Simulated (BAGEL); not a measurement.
**InNH4 (SMILES [NH2][InH2]), step by step**

We compute a single-point energy (HF/x2c-SVPall), then a single-point energy (NEVPT2(2,2)/x2c-SVPall) of InNH4. 

The calculation is run with BAGEL 1.2.2.

1 further run of the same task is left out (set aside as unsound or not needed).

### Step 1. The structure to begin with

InNH4: 6 atoms, total charge 0, spin state singlet. As SMILES, `[NH2][InH2]`. The In2–H6 distance was set to 2.739 Å, away from the relaxed value. At this shape a bond of the SMILES string is far longer than usual.

Bond lengths: N1–In2 2.007 Å, N1–H3 1.006 Å, N1–H4 1.006 Å, In2–H5 1.712 Å. Angles: N1–In2–H5 115.0°, In2–N1–H3 124.3°, In2–N1–H4 124.3°, H3–N1–H4 111.3°.

### Step 2. The energy at HF/x2c-SVPall (DKH2, density fitting with AutoAux) (run 1)

Input file calc.json:

```json
{ "bagel": [

{
  "title": "molecule",
  "basis": "x2c-svpall.json",
  "df_basis": "x2c-svpall-autoaux.json",
  "dkh": true,
  "geometry": [
    { "atom": "N", "xyz": [     0.71319209,    -2.97277352,    -1.35987715 ] },
    { "atom": "In", "xyz": [     1.06751574,     0.79987572,    -1.52031490 ] },
    { "atom": "H", "xyz": [    -0.24263139,    -3.90327466,    -0.00532147 ] },
    { "atom": "H", "xyz": [     1.47683042,    -4.17615112,    -2.61824578 ] },
    { "atom": "H", "xyz": [     2.80077254,     1.90460961,    -4.01928873 ] },
    { "atom": "H", "xyz": [    -1.29899774,     3.38317668,     2.29053704 ] }
  ]
},

{ "title": "hf" },

{ "title": "print", "file": "orbitals.molden", "orbitals": true }

]}
```

The basis set x2c-SVPall is read from a file made from the Basis Set Exchange's data (not shown).

Started as:

```
$ BAGEL_NUM_THREADS=1 BAGEL calc.json > calc.out
```

Log:

```text
* using 1 threads per process

  ===============================================================
  ===============================================================

  *** Geometry ***

  { "atom" : "N", "xyz" : [      0.713192,     -2.972774,     -1.359877 ] },
  { "atom" : "In", "xyz" : [      1.067516,      0.799876,     -1.520315 ] },
  { "atom" : "H", "xyz" : [     -0.242631,     -3.903275,     -0.005321 ] },
  { "atom" : "H", "xyz" : [      1.476830,     -4.176151,     -2.618246 ] },
  { "atom" : "H", "xyz" : [      2.800773,      1.904610,     -4.019289 ] },
  { "atom" : "H", "xyz" : [     -1.298998,      3.383177,      2.290537 ] },

  Number of auxiliary basis functions:      566

  Since a DF basis is specified, we compute 2- and 3-index integrals:
    o Being stored without compression. Storage requirement is 0.022 GB

  Number of basis functions:       70
  Number of electrons      :       60

    * METHOD: MOLECULE                             0.28

  *** RHF ***

  === Nuclear Repulsion ===
   144.6540253342

      * DIIS with orbital gradients will be used.

  === RHF iteration (x2c-svpall.json) ===
      0      -5932.64851915          0.02100497           0.10
      1      -5932.73626823          0.01603093           0.09
      2      -5932.81153389          0.00115416           0.09
      3      -5932.81258151          0.00016423           0.09
      4      -5932.81261028          0.00004369           0.10
      5      -5932.81261242          0.00001358           0.09
      6      -5932.81261271          0.00000456           0.09
      7      -5932.81261274          0.00000123           0.09
      8      -5932.81261274          0.00000068           0.10
      9      -5932.81261274          0.00000015           0.10
     10      -5932.81261274          0.00000005           0.09
     11      -5932.81261274          0.00000001           0.09
     12      -5932.81261274          0.00000000           0.09
    * SCF iteration converged.

    * Permanent dipole moment:
           (   -0.457790,     0.658815,     0.746806) a.u.

    * METHOD: HF                                   1.60

    * METHOD: PRINT                                0.01

  ===============================================================
```

Wall time 2 s (1 thread of Arm Neoverse V1, shared host); peak memory 0.14 GiB.

### Step 3. The energy at NEVPT2(2,2)/x2c-SVPall (DKH2, density fitting with AutoAux) (run 2)

Input file calc.json:

```json
{ "bagel" : [

{
  "title" : "molecule",
  "basis" : "x2c-svpall.json",
  "df_basis" : "x2c-svpall-autoaux.json",
  "dkh" : "true",
  "geometry" : [
    { "atom" : "N", "xyz" : [  0.71319209, -2.97277352, -1.35987715 ] },
    { "atom" : "In", "xyz" : [  1.06751574,  0.79987572, -1.52031490 ] },
    { "atom" : "H", "xyz" : [ -0.24263139, -3.90327466, -0.00532147 ] },
    { "atom" : "H", "xyz" : [  1.47683042, -4.17615112, -2.61824578 ] },
    { "atom" : "H", "xyz" : [  2.80077254,  1.90460961, -4.01928873 ] },
    { "atom" : "H", "xyz" : [ -1.29899774,  3.38317668,  2.29053704 ] }
  ]
},
{ "title" : "hf" },
{
  "title" : "nevpt2",
  "nstate" : 1,
  "nact" : 2,
  "nclosed" : 29,
  "nspin" : 0,
  "active" : [30, 31],
  "maxiter" : 200,
  "natocc" : "true",
  "ncore" : 19
},
{ "title" : "print", "file" : "orbitals.molden", "orbitals" : "true" }

]}
```

The basis set x2c-SVPall is read from a file made from the Basis Set Exchange's data (not shown).

Started as:

```
$ BAGEL_NUM_THREADS=1 BAGEL calc.json > calc.out
```

Log:

```text
* using 1 threads per process

  ===============================================================
  ===============================================================

  *** Geometry ***

  { "atom" : "N", "xyz" : [      0.713192,     -2.972774,     -1.359877 ] },
  { "atom" : "In", "xyz" : [      1.067516,      0.799876,     -1.520315 ] },
  { "atom" : "H", "xyz" : [     -0.242631,     -3.903275,     -0.005321 ] },
  { "atom" : "H", "xyz" : [      1.476830,     -4.176151,     -2.618246 ] },
  { "atom" : "H", "xyz" : [      2.800773,      1.904610,     -4.019289 ] },
  { "atom" : "H", "xyz" : [     -1.298998,      3.383177,      2.290537 ] },

  Number of auxiliary basis functions:      566

  Since a DF basis is specified, we compute 2- and 3-index integrals:
    o Being stored without compression. Storage requirement is 0.022 GB

  Number of basis functions:       70
  Number of electrons      :       60

    * METHOD: MOLECULE                             0.28

  *** RHF ***

  === Nuclear Repulsion ===
   144.6540253342

      * DIIS with orbital gradients will be used.

  === RHF iteration (x2c-svpall.json) ===
      0      -5932.64851915          0.02100497           0.09
      1      -5932.73626823          0.01603093           0.09
      2      -5932.81153389          0.00115416           0.10
      3      -5932.81258151          0.00016423           0.09
      4      -5932.81261028          0.00004369           0.09
      5      -5932.81261242          0.00001358           0.09
      6      -5932.81261271          0.00000456           0.09
      7      -5932.81261274          0.00000123           0.09
      8      -5932.81261274          0.00000068           0.09
      9      -5932.81261274          0.00000015           0.09
     10      -5932.81261274          0.00000005           0.09
     11      -5932.81261274          0.00000001           0.09
     12      -5932.81261274          0.00000000           0.09
    * SCF iteration converged.

    * Permanent dipole moment:
           (   -0.457790,     0.658815,     0.746806) a.u.

    * METHOD: HF                                   1.60

    * freezing 19 orbitals
  ---------------------------
      CASSCF calculation
  ---------------------------

    ==== Active orbitals : =====
         Orbital 30
         Orbital 31
    ============================

    * nstate   :      1
    * nclosed  :     29
    * nact     :      2
    * nvirt    :     39
  === CASSCF iteration (x2c-svpall.json) ===

    * Using the second-order algorithm

      0  0     -5932.83267944     2.91e-03      0.03

      1  0     -5932.84962115     9.29e-04      0.42

      2  0     -5932.85115667     3.44e-04      0.42

      3  0     -5932.85123989     1.29e-04      0.43

      4  0     -5932.85124770     4.21e-05      0.40

      5  0     -5932.85124849     1.34e-05      0.41

      6  0     -5932.85124857     4.25e-06      0.39

      7  0     -5932.85124858     1.35e-06      0.42

      8  0     -5932.85124858     4.26e-07      0.40

      9  0     -5932.85124858     1.35e-07      0.41

     10  0     -5932.85124858     4.27e-08      0.37

     11  0     -5932.85124858     1.35e-08      0.36

     12  0     -5932.85124858     4.28e-09      0.32

    * Second-order optimization converged. *

     guess   0:   closed 1.                   open ..

  === FCI iteration ===

      0  0     -5932.80923012     6.62e-02      0.00
      1  0     -5932.85070903     6.82e-03      0.00
      2  0 *   -5932.85124858     2.50e-16      0.00

     * ci vector, state   0, <S^2> = 0.0000
       2.     0.9529662182
       .2    -0.3030765365

  === DF-NEVPT2 calculation ===

    * 3-index integral transformation done
    * assembly done

      NEVPT2 correlation energy:   -0.2705414505      0.07

          (+0)     -0.2284466804
          (+0)'    -0.0177919508
          (+1)     -0.0070225933
          (+1)'    -0.0031949907
          (+2)     -0.0002340289
          (-1)     -0.0098387442
          (-1)'    -0.0011265268
          (-2)     -0.0028859354

      NEVPT2 total energy:       -5933.1217900325

    * METHOD: NEVPT2                               5.31

    * METHOD: PRINT                                0.01

  ===============================================================
```

It took 7.5 s on 1 thread of Arm Neoverse V1, shared host; peak memory 0.14 GiB.

### Step 4. Outcome

| quantity | value |
| --- | --- |
| run 1, HF/x2c-SVPall: total energy | -5932.81261 Eh |
| run 1, HF/x2c-SVPall: dipole moment | 2.79 D |
| run 1, HF/x2c-SVPall: HOMO energy | -8.83 eV |
| run 1, HF/x2c-SVPall: LUMO energy | 0.86 eV |
| run 1, HF/x2c-SVPall: HOMO–LUMO gap | 9.68 eV |
| run 2, NEVPT2(2,2)/x2c-SVPall: total energy | -5933.12179 Eh |
